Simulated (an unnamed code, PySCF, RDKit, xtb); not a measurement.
**CH2F2Si+: a search for the lowest isomer**

Only the formula CH2F2Si+ is given (charge +1, odd number of electrons). Aim: find the structure of lowest free energy at 298.15 K, then its properties.

The funnel: GFN2-xTB relaxations, single points with a density functional, relaxations at PBE0-D3(BJ)/def2-SVP, harmonic vibrations, and a last energy at a higher level. All values are calculated.

6 further runs of the same task are left out: 2 that didn't finish, 4 set aside as unsound or not needed.

## (1) Drawing up candidates

A program enumerates the bonding patterns with one Lewis structure each (two rings at most, one unusual centre or charged pair), with their diastereomers. O–O, O–halogen and N–halogen bonds and N–N–N chains are not drawn. That gives 3 candidates.

| label | SMILES | spin |
| --- | --- | --- |
| c195 | F[C](F)[SiH2+] | doublet |
| c600 | [CH2][Si+](F)F | doublet |
| c720 | F[CH][SiH+]F | doublet |

Candidates are built by distance geometry, with a force field where one applies, in up to four conformers (letters a to d). 16 starts with atoms placed at random are added, to find patterns that the rules miss.

## (2) First filter: tight binding

All 22 starts are relaxed the same way. One of them, c760 (atoms placed at random), in full:

Contents of start.xyz:

```xyz
6
c760
C      0.684780    -0.254110     1.202240
F     -0.415900    -1.206310     0.183520
F      1.222510    -0.006150    -0.060930
Si    -0.146050     0.434700    -0.665510
H      1.340740    -1.047830     0.917890
H     -1.002630     1.308010     0.658170
```

Started as:

```
xtb start.xyz --gfn 2 --opt --chrg 1 --uhf 1
```

Standard output (excerpt; [...] marks lines left out):

```text
* xtb version 6.7.1
[...]
          :  # basis functions                  24          :
[...]
          :  # electrons                        23          :
[...]
          :  Hamiltonian                  GFN2-xTB          :
[...]
          :  net charge                          1          :
          :  unpaired electrons                  1          :
[...]
   *** convergence criteria satisfied after 14 iterations ***
[...]
   *** GEOMETRY OPTIMIZATION CONVERGED AFTER 80 ITERATIONS ***
[...]
   *** convergence criteria satisfied after 3 iterations ***
[...]
         ::                     SUMMARY                     ::
         :::::::::::::::::::::::::::::::::::::::::::::::::::::
         :: total energy             -13.791680386779 Eh    ::
         :: gradient norm              0.000350757477 Eh/a0 ::
         :: HOMO-LUMO gap              1.332445082189 eV    ::
         ::.................................................::
         :: SCC energy               -13.841605384437 Eh    ::
         :: -> isotropic ES            0.152895460639 Eh    ::
         :: -> anisotropic ES         -0.005102741206 Eh    ::
         :: -> anisotropic XC         -0.015552088412 Eh    ::
         :: -> dispersion             -0.002111453241 Eh    ::
         :: repulsion energy           0.049924997658 Eh    ::
         :: add. restraining           0.000000000000 Eh    ::
         :: total charge               1.000000000000 e     ::
         :::::::::::::::::::::::::::::::::::::::::::::::::::::
[...]
        12        1.0000           -0.6124373             -16.6653 (HOMO)
        13                         -0.5634709             -15.3328 (LUMO)
[...]
     #   Z          covCN         q      C6AA      α(0)
     1   6 C        3.324     0.242    21.138     7.310
     2   9 F        0.796    -0.141    10.639     3.853
     3   9 F        0.797    -0.141    10.647     3.855
     4  14 Si       1.767     0.681   171.863    27.862
     5   1 H        0.923     0.171     1.261     1.756
     6   1 H        0.913     0.189     1.159     1.684
[...]
     #   Z sym  total        # sym  WBO       # sym  WBO       # sym  WBO
 ---------------------------------------------------------------------------
     1   6 C    3.823 --     2 F    1.016     3 F    1.013     5 H    0.911
                             4 Si   0.801
     2   9 F    1.178 --     1 C    1.016
     3   9 F    1.178 --     1 C    1.013
     4  14 Si   1.871 --     6 H    0.867     1 C    0.801
     5   1 H    0.971 --     1 C    0.911
     6   1 H    0.960 --     4 Si   0.867
 ---------------------------------------------------------------------------
[...]
molecular dipole:
                 x           y           z       tot (Debye)
 q only:       -1.602       1.127       1.246
   full:       -1.541       1.184       1.145       5.732
molecular quadrupole (traceless):
[...]
          | TOTAL ENERGY              -13.791680386779 Eh   |
          | GRADIENT NORM               0.000350757477 Eh/α |
          | HOMO-LUMO GAP               1.332445082189 eV   |
           -------------------------------------------------
[...]
```

## (3) The minima found

22 of the 22 relaxations converged; 10 ended on a minimum already found. 12 distinct structures remain:

| label | start | SMILES after | spin | energy (kcal/mol) | note |
| --- | --- | --- | --- | --- | --- |
| c845 | random and drawn | [CH2][Si+](F)F | doublet | 0.0 |  |
| c720a | drawn and random | F[CH][SiH+]F | doublet | 25.5 |  |
| c081 | random | F[CH][SiH+]F | doublet | 27.6 |  |
| c944 | random | [F][CH2][Si][F] ‡ | doublet | 31.4 |  |
| c195b | drawn | F[C](F)[SiH2+] | doublet | 58.4 |  |
| c760 | random | [F][CH]([F])[SiH] ‡ | doublet | 66.5 |  |
| c534 | random | [FH].[F][CH][Si] ‡ | doublet | 76.4 | fell apart |
| c251 | random | [F][CH][F].[SiH] ‡ | doublet | 87.2 | fell apart |
| c624 | random | [FH].[F][C][SiH] ‡ | doublet | 94.2 | loosely bound |
| c095 | random | [F][Si][CH][FH] ‡ | doublet | 95.0 |  |
| c812 | random | [F][SiH][C][FH] ‡ | doublet | 111.3 |  |
| c996 | random | [C][F].[FH].[SiH] ‡ | doublet | 164.9 | fell apart |

‡ marks the bonded skeleton alone, with all bonds drawn single: no Lewis structure was assigned that passes a check against the bond lengths.

GFN2-xTB has no spin polarisation, so it can't rank spin states and is rough for open shells.

## (4) Single points on the low minima

A choice of the minima (the low ones first, few conformers of a pattern, up to a cap) and the lowest that fell apart get a single point at r2SCAN-D4/def2-SVP on the tight-binding geometry, and one at HF/STO-3G for comparison. The first, c845:

Contents of input.yaml:

```yaml
basis:
  gaussian:
    orbitals: def2-SVP
crystal:
  periodic: [false, false, false]
  atoms:
    - symbol: C
      position_ang: [0.241708, 0.822323, 0.503901]
    - symbol: F
      position_ang: [0.483500, -1.971403, -0.596059]
    - symbol: F
      position_ang: [-1.747944, -0.945964, -0.908939]
    - symbol: Si
      position_ang: [-0.334541, -0.680080, -0.322885]
    - symbol: H
      position_ang: [-0.409554, 1.683621, 0.651403]
    - symbol: H
      position_ang: [1.260382, 0.916124, 0.880669]
total_charge: 1
magnetization:
  spin_polarized: true
  initial_magnetization: 1
hamiltonian:
  xc: {name: r2SCAN}
  dispersion: d4
scf:
  lower_state_search: off
output:
  orbitals: {seedname: orbitals}
```

Started as:

```
dft run input.yaml --threads 1 --pin off --max-ram 2610MiB --events-out events.jsonl --progress --plain --runs-dir runs
```

Standard output (excerpt; [...] marks lines left out):

```text
Warning: RAYON_NUM_THREADS=1 ignored (pool sized by the plan → 1); use --threads N
Functional definition: r2SCAN
  name "r2SCAN"
[...]
766 factors; their error is unknown
[...]
mean field -14362.13541896 eV, -527.7987416418 hartree, gradient 6.0e-6 eV, S^2 0.754216; 0 other end points of the search recorded, 0 dependent functions left out
reference -14362.13542689 eV, -527.7987419333 hartree; 20, 19 occupied and 50, 51 virtual orbitals, 766 factors
Total energy: -14362.15409874 eV, -527.7994281110 hartree
Checks for a lower state left out: stability, starts, cluster_reference, orbital_swaps, neighbouring_geometries, increment
```

It took 5.7 s on 1 thread of AMD EPYC (Zen 3), shared host; peak memory 0.11 GiB.

Relative energies in kcal/mol, each column from its lowest structure that stays in one piece:

| label | SMILES | spin | GFN2-xTB | HF/STO-3G | r2SCAN-D4/def2-SVP |
| --- | --- | --- | --- | --- | --- |
| c845 | [CH2][Si+](F)F | doublet | 0.0 | 0.0 | 0.0 |
| c944 | [F][CH2][Si][F] ‡ | doublet | 31.4 | 11.1 | 42.2 |
| c081 | F[CH][SiH+]F | doublet | 27.6 | 20.8 | 42.7 |
| c720a | F[CH][SiH+]F | doublet | 25.5 | 22.0 | 43.3 |
| c534 | [FH].[F][CH][Si] ‡ | doublet | 76.4 | 49.7 | 82.3 |

‡ marks the bonded skeleton alone, with all bonds drawn single: no Lewis structure was assigned that passes a check against the bond lengths.

## (5) Third filter: density-functional geometries

3 candidates are relaxed at PBE0-D3(BJ)/def2-SVP (chosen among the lowest in one piece). The first, c845:

Contents of input.yaml:

```yaml
crystal:
  periodic: [false, false, false]
  atoms:
    - {symbol: C, position_ang: [0.241708, 0.822323, 0.503901]}
    - {symbol: F, position_ang: [0.483500, -1.971403, -0.596059]}
    - {symbol: F, position_ang: [-1.747944, -0.945964, -0.908939]}
    - {symbol: Si, position_ang: [-0.334541, -0.680080, -0.322885]}
    - {symbol: H, position_ang: [-0.409554, 1.683621, 0.651403]}
    - {symbol: H, position_ang: [1.260382, 0.916124, 0.880669]}
basis:
  gaussian:
    orbitals: def2-SVP
total_charge: 1
magnetization:
  spin_polarized: true
  initial_magnetization: 1
hamiltonian:
  xc: {name: PBE0}
  dispersion: d3bj
relax:
  f_tol: 0.003
```

Started as:

```
dft run input.yaml --threads 1 --pin off --max-ram 2610MiB --events-out events.jsonl --progress --plain --runs-dir runs
```

Standard output (excerpt; [...] marks lines left out):

```text
Warning: RAYON_NUM_THREADS=1 ignored (pool sized by the plan → 1); use --threads N
[...]
Functional definition: PBE0
  name "PBE0"
[...]
723 factors; integrals over basis functions are off by at most 3.5e-4 eV
[...]
mean field -14355.86262436 eV, -527.5682206919 hartree, gradient 3.6e-5 eV, S^2 0.752892; 0 other end points of the search recorded, 0 dependent functions left out
[...]
reference -14355.86264320 eV, -527.5682213844 hartree; 20, 19 occupied and 50, 51 virtual orbitals, 723 factors
relax step   1: F+E_penalty+E_count = -14355.94449614 eV  Δ(F+E_penalty+E_count) = +0.000e0 eV  max|allowed force component| = 8.004e-1 eV/Å  Δτ_max = 0.0000 Å  (28 SCF iters, accepted)
[...]
relax step   6: F+E_penalty+E_count = -14356.04585109 eV  Δ(F+E_penalty+E_count) = -5.029e-6 eV  max|allowed force component| = 1.566e-2 eV/Å  Δτ_max = 0.0013 Å  (22 SCF iters, accepted)
[...]
723 factors; integrals over basis functions are off by at most 3.6e-4 eV
mean field -14355.96327383 eV, -527.5719194918 hartree, gradient 1.7e-5 eV, S^2 0.752825; 1 other end points of the search recorded, 0 dependent functions left out
[...]
reference -14355.96329236 eV, -527.5719201728 hartree; 20, 19 occupied and 50, 51 virtual orbitals, 723 factors
Total energy: -14356.04587466 eV, -527.5749550162 hartree
Atom 0 at     0.228671     0.787594     0.484238 Å, force     0.000035     0.000169     0.000022 eV/Å
Atom 1 at     0.580555    -1.932760    -0.548020 Å, force     0.000024    -0.000058    -0.000048 eV/Å
Atom 2 at    -1.790660    -0.842427    -0.877799 Å, force     0.000024     0.000021    -0.000012 eV/Å
Atom 3 at    -0.337461    -0.689437    -0.328685 Å, force     0.000036     0.000117     0.000157 eV/Å
Atom 4 at    -0.446124     1.642756     0.620645 Å, force     0.000053    -0.000153    -0.000036 eV/Å
Atom 5 at     1.258570     0.858895     0.857711 Å, force    -0.000171    -0.000095    -0.000083 eV/Å
Dipole moment:     0.257883     0.672828     0.370281 e Å
```

Run time: 50 s. Hardware: 1 thread of AMD EPYC (Zen 3), shared host; peak memory 0.18 GiB.

Energy change by step (eV): 0.0000, -0.0557, -0.0951, -0.0969, -0.1014, -0.1014, -0.1014.

After the run. Bond lengths: C1–Si4 1.778 Å, F2–Si4 1.561 Å, F3–Si4 1.561 Å, C1–H5 1.098 Å, C1–H6 1.098 Å. Angles: C1–Si4–F2 122.6°, C1–Si4–F3 122.6°, F2–Si4–F3 114.8°, Si4–C1–H5 120.5°, Si4–C1–H6 120.5°, H5–C1–H6 118.9°.

## (6) Ranking at PBE0-D3(BJ)/def2-SVP

| label | spin | r2SCAN-D4/def2-SVP (kcal/mol) | PBE0-D3(BJ)/def2-SVP, relaxed (kcal/mol) | time |
| --- | --- | --- | --- | --- |
| c845 | doublet | 0.0 | 0.0 | 50 s |
| c944 | doublet | 42.2 | 38.7 | 53 s |
| c081 | doublet | 42.7 | 41.4 | 55 s |

c845: Bond lengths: C1–Si4 1.778 Å, F2–Si4 1.561 Å, F3–Si4 1.561 Å, C1–H5 1.098 Å, C1–H6 1.098 Å. Angles: C1–Si4–F2 122.6°, C1–Si4–F3 122.6°, F2–Si4–F3 114.8°, Si4–C1–H5 120.5°, Si4–C1–H6 120.5°, H5–C1–H6 118.9°.

c944: Bond lengths: C1–F2 1.311 Å, C1–Si4 2.024 Å, F3–Si4 1.585 Å, C1–H5 1.109 Å, C1–H6 1.109 Å. Angles: F2–C1–Si4 112.5°, C1–Si4–F3 103.8°, F2–C1–H5 113.8°, F2–C1–H6 113.8°, Si4–C1–H5 100.8°, Si4–C1–H6 100.8°, H5–C1–H6 113.6°.

c081: Bond lengths: C1–F2 1.283 Å, C1–Si4 1.810 Å, F3–Si4 1.574 Å, C1–H5 1.102 Å, Si4–H6 1.468 Å. Angles: F2–C1–Si4 120.9°, C1–Si4–F3 117.8°, F2–C1–H5 115.8°, Si4–C1–H5 123.2°, C1–Si4–H6 124.0°, F3–Si4–H6 118.1°.

## (7) Are they minima? Harmonic frequencies

The lowest few in one piece go on as finalists. Harmonic vibrations at PBE0-D3(BJ)/def2-SVP test each finalist and give the zero-point energy and the thermal terms. The first, c845:

Contents of input.yaml:

```yaml
crystal:
  periodic: [false, false, false]
  atoms:
    - symbol: C
      position_ang: [0.228671, 0.787594, 0.484238]
    - symbol: F
      position_ang: [0.580555, -1.932760, -0.548020]
    - symbol: F
      position_ang: [-1.790660, -0.842427, -0.877799]
    - symbol: Si
      position_ang: [-0.337461, -0.689437, -0.328685]
    - symbol: H
      position_ang: [-0.446124, 1.642756, 0.620645]
    - symbol: H
      position_ang: [1.258570, 0.858895, 0.857711]
basis:
  gaussian:
    orbitals: def2-SVP
total_charge: 1
magnetization:
  spin_polarized: true
  initial_magnetization: 1
hamiltonian:
  xc: {name: PBE0}
  dispersion: d3bj
scf:
  lower_state_search: off
phonons: {}
```

Started as:

```
dft run input.yaml --threads 1 --pin off --max-ram 2610MiB --events-out events.jsonl --progress --plain --runs-dir runs
```

Standard output (excerpt; [...] marks lines left out):

```text
Warning: RAYON_NUM_THREADS=1 ignored (pool sized by the plan → 1); use --threads N
Functional definition: PBE0
  name "PBE0"
[...]
717 factors; integrals over basis functions are off by at most 3.4e-4 eV
[...]
mean field -14355.96326825 eV, -527.5719192866 hartree, gradient 8.4e-6 eV, S^2 0.752825; 0 other end points of the search recorded, 0 dependent functions left out
[...]
reference -14355.96328678 eV, -527.5719199676 hartree; 20, 19 occupied and 50, 51 virtual orbitals, 717 factors
[...]
717 factors; integrals over basis functions are off by at most 3.4e-4 eV
mean field -14355.96310518 eV, -527.5719132940 hartree, gradient 1.7e-6 eV, S^2 0.752825; 0 other end points of the search recorded, 0 dependent functions left out
[...]
reference -14355.96312371 eV, -527.5719139750 hartree; 20, 19 occupied and 50, 51 virtual orbitals, 717 factors
[...]
717 factors; integrals over basis functions are off by at most 3.4e-4 eV
[...]
reference -14355.96326765 eV, -527.5719192648 hartree; 20, 19 occupied and 50, 51 virtual orbitals, 717 factors
Total energy: -14356.04586907 eV, -527.5749548111 hartree
Atom 0 at     0.228671     0.787594     0.484238 Å, force     0.000013     0.000165     0.000012 eV/Å
Atom 1 at     0.580555    -1.932760    -0.548020 Å, force     0.000057    -0.000088    -0.000050 eV/Å
Atom 2 at    -1.790660    -0.842427    -0.877799 Å, force     0.000004     0.000026    -0.000017 eV/Å
Atom 3 at    -0.337461    -0.689437    -0.328685 Å, force     0.000025     0.000155     0.000171 eV/Å
Atom 4 at    -0.446124     1.642756     0.620645 Å, force     0.000063    -0.000164    -0.000037 eV/Å
Atom 5 at     1.258570     0.858895     0.857711 Å, force    -0.000162    -0.000093    -0.000079 eV/Å
Dipole moment:     0.257883     0.672827     0.370280 e Å
Vibrations: 215.80 262.20 298.14 304.85 693.28 762.06 774.54 1054.58 1131.70 1333.59 3147.13 3279.37 cm⁻¹, zero-point energy 0.821844 eV
Checks for a lower state left out: stability, starts, cluster_reference, orbital_swaps, neighbouring_geometries, increment
```

Run time: 2.3 min. Hardware: 1 thread of AMD EPYC (Zen 3), shared host; peak memory 0.14 GiB.

## (8) Zero-point energy and free-energy terms

At 298.15 K and 1 atm, ideal gas, rigid rotor and harmonic oscillator:

| label | SMILES | spin | point group | lowest mode (cm⁻¹) | zero-point (kcal/mol) | G − E (kcal/mol) |
| --- | --- | --- | --- | --- | --- | --- |
| c845 | [CH2][Si+](F)F | doublet | C2v | 216 | 19.0 | 1.4 |
| c944 | [F][CH2][Si][F] ‡ | doublet | Cs | 85 | 19.6 | 1.1 |
| c081 | F[CH][SiH+]F | doublet | Cs | 140 | 18.3 | 0.2 |

‡ marks the bonded skeleton alone, with all bonds drawn single: no Lewis structure was assigned that passes a check against the bond lengths.

## (9) Energies at the top level

Single points at CCSD(T)/def2-SVP + MP2/def2-TZVPP - MP2/def2-SVP on the refined geometries decide the order.

c845, CCSD(T)/def2-SVP:

Contents of input.yaml:

```yaml
crystal:
  periodic: [false, false, false]
  atoms:
    - {symbol: C, position_ang: [0.228671, 0.787594, 0.484238]}
    - {symbol: F, position_ang: [0.580555, -1.932760, -0.548020]}
    - {symbol: F, position_ang: [-1.790660, -0.842427, -0.877799]}
    - {symbol: Si, position_ang: [-0.337461, -0.689437, -0.328685]}
    - {symbol: H, position_ang: [-0.446124, 1.642756, 0.620645]}
    - {symbol: H, position_ang: [1.258570, 0.858895, 0.857711]}
basis:
  gaussian:
    orbitals: def2-SVP
total_charge: 1
magnetization:
  spin_polarized: true
  initial_magnetization: 1
correlation:
  method: ccsd_t
  frozen_orbitals: {F: 1, Si: 5, C: 1, H: 0}
scf:
  omitted_lower_state_checks: [cluster_reference]
```

Started as:

```
dft run input.yaml --threads 1 --pin off --max-ram 2610MiB --events-out events.jsonl --progress --plain --runs-dir runs
```

Standard output (excerpt; [...] marks lines left out):

```text
Warning: RAYON_NUM_THREADS=1 ignored (pool sized by the plan → 1); use --threads N
Functional definition: HF
  name "HF"
[...]
674 factors; integrals over basis functions are off by at most 5.6e-4 eV
[...]
mean field -14322.04297994 eV, -526.3253716832 hartree, gradient 2.2e-6 eV, S^2 0.756793; 0 other end points of the search recorded, 0 dependent functions left out
8 core orbitals not correlated: weight in the atoms' cores, before any rotation towards them, 1.000 or more for the frozen orbitals, at most 0.000 for the correlated occupied ones
reference -14322.04297994 eV, -526.3253716832 hartree; 12, 11 occupied and 50, 51 virtual orbitals, 674 factors
second order -15.20803462 eV of doubles, -0.00000000 eV of singles
cycle   1  -15.35760159 eV  change   -1.5e-1 eV  update   9.8e-2
[...]
cycle  10  -15.81516740 eV  change   -1.2e-7 eV  update   7.7e-6
perturbative correction -0.31920329 eV, -0.0117305047 hartree
Total energy: -14338.17735063 eV, -526.9182988700 hartree
Checks for a lower state left out: cluster_reference
```

Run time: 18 s. Hardware: 1 thread of AMD EPYC (Zen 3), shared host; peak memory 0.33 GiB.

## (10) c845 at MP2/def2-TZVPP

Changes to input.yaml since step 9:

```diff
@@ -10,12 +10,5 @@
 basis:
-  gaussian:
-    orbitals: def2-SVP
+  gaussian: {orbitals: def2-TZVPP}
 total_charge: 1
-magnetization:
-  spin_polarized: true
-  initial_magnetization: 1
-correlation:
-  method: ccsd_t
-  frozen_orbitals: {F: 1, Si: 5, C: 1, H: 0}
-scf:
-  omitted_lower_state_checks: [cluster_reference]
+magnetization: {spin_polarized: true, initial_magnetization: 1}
+correlation: {method: mp2, frozen_orbitals: {F: 1, Si: 5, C: 1, H: 0}}
```

Started as:

```
dft run input.yaml --threads 1 --pin off --max-ram 2610MiB --events-out events.jsonl --progress --plain --runs-dir runs
```

Standard output:

```text
Warning: RAYON_NUM_THREADS=1 ignored (pool sized by the plan → 1); use --threads N
Functional definition: HF
  name "HF"
  exchange = exact_x
  correlation = 0
1003 factors; integrals over basis functions are off by at most 1.0e-3 eV
mean field evaluation 1: about -14327.9253 eV, gradient 4.3e1 eV
mean field evaluation 2: about -14327.9295 eV, gradient 4.3e1 eV
mean field evaluation 4: about -14333.5676 eV, gradient 2.1e0 eV
mean field evaluation 8: about -14333.6099 eV, gradient 1.1e-3 eV
mean field -14333.60990948 eV, -526.7504485037 hartree, gradient 2.0e-6 eV, S^2 0.758006; 0 other end points of the search recorded, 0 dependent functions left out
8 core orbitals not correlated: weight in the atoms' cores, before any rotation towards them, 1.000 or more for the frozen orbitals, at most 0.000 for the correlated occupied ones
reference -14333.60990948 eV, -526.7504485037 hartree; 12, 11 occupied and 143, 144 virtual orbitals, 1003 factors
second order -19.75595048 eV of doubles, -0.00000000 eV of singles
Total energy: -14353.36585996 eV, -527.4764662928 hartree
```

It took 9 s on 1 thread of AMD EPYC (Zen 3), shared host; peak memory 0.32 GiB.

## (11) c944 at CCSD(T)/def2-SVP

Contents of input.yaml:

```yaml
crystal:
  periodic: [false, false, false]
  atoms:
    - {symbol: C, position_ang: [-1.125398, 0.519990, -0.158273]}
    - {symbol: F, position_ang: [-2.374554, 0.788244, 0.136227]}
    - {symbol: F, position_ang: [1.210536, -0.916932, 0.630366]}
    - {symbol: Si, position_ang: [-0.267001, -0.737553, 1.175551]}
    - {symbol: H, position_ang: [-0.449299, 1.396346, -0.082574]}
    - {symbol: H, position_ang: [-1.000694, -0.056763, -1.097767]}
basis:
  gaussian:
    orbitals: def2-SVP
total_charge: 1
magnetization:
  spin_polarized: true
  initial_magnetization: 1
correlation:
  method: ccsd_t
  frozen_orbitals: {F: 1, Si: 5, C: 1, H: 0}
scf:
  omitted_lower_state_checks: [cluster_reference]
```

Started as:

```
dft run input.yaml --threads 1 --pin off --max-ram 2610MiB --events-out events.jsonl --progress --plain --runs-dir runs
```

Standard output (excerpt; [...] marks lines left out):

```text
Warning: RAYON_NUM_THREADS=1 ignored (pool sized by the plan → 1); use --threads N
Functional definition: HF
  name "HF"
[...]
674 factors; integrals over basis functions are off by at most 1.3e-3 eV
[...]
mean field -14319.84987269 eV, -526.2447764785 hartree, gradient 3.1e-6 eV, S^2 0.791878; 0 other end points of the search recorded, 0 dependent functions left out
8 core orbitals not correlated: weight in the atoms' cores, before any rotation towards them, 1.000 or more for the frozen orbitals, at most 0.000 for the correlated occupied ones
reference -14319.84987269 eV, -526.2447764785 hartree; 12, 11 occupied and 50, 51 virtual orbitals, 674 factors
second order -15.27535041 eV of doubles, -0.00000000 eV of singles
cycle   1  -15.47510230 eV  change   -2.0e-1 eV  update   1.1e-1
[...]
cycle  13  -16.05201024 eV  change   -2.8e-6 eV  update   6.7e-6
perturbative correction -0.37329419 eV, -0.0137183086 hartree
Total energy: -14336.27517712 eV, -526.8483952829 hartree
Checks for a lower state left out: cluster_reference
```

Wall time 20 s (1 thread of AMD EPYC (Zen 3), shared host); peak memory 0.33 GiB.

(Continued in part 2 of 2.)
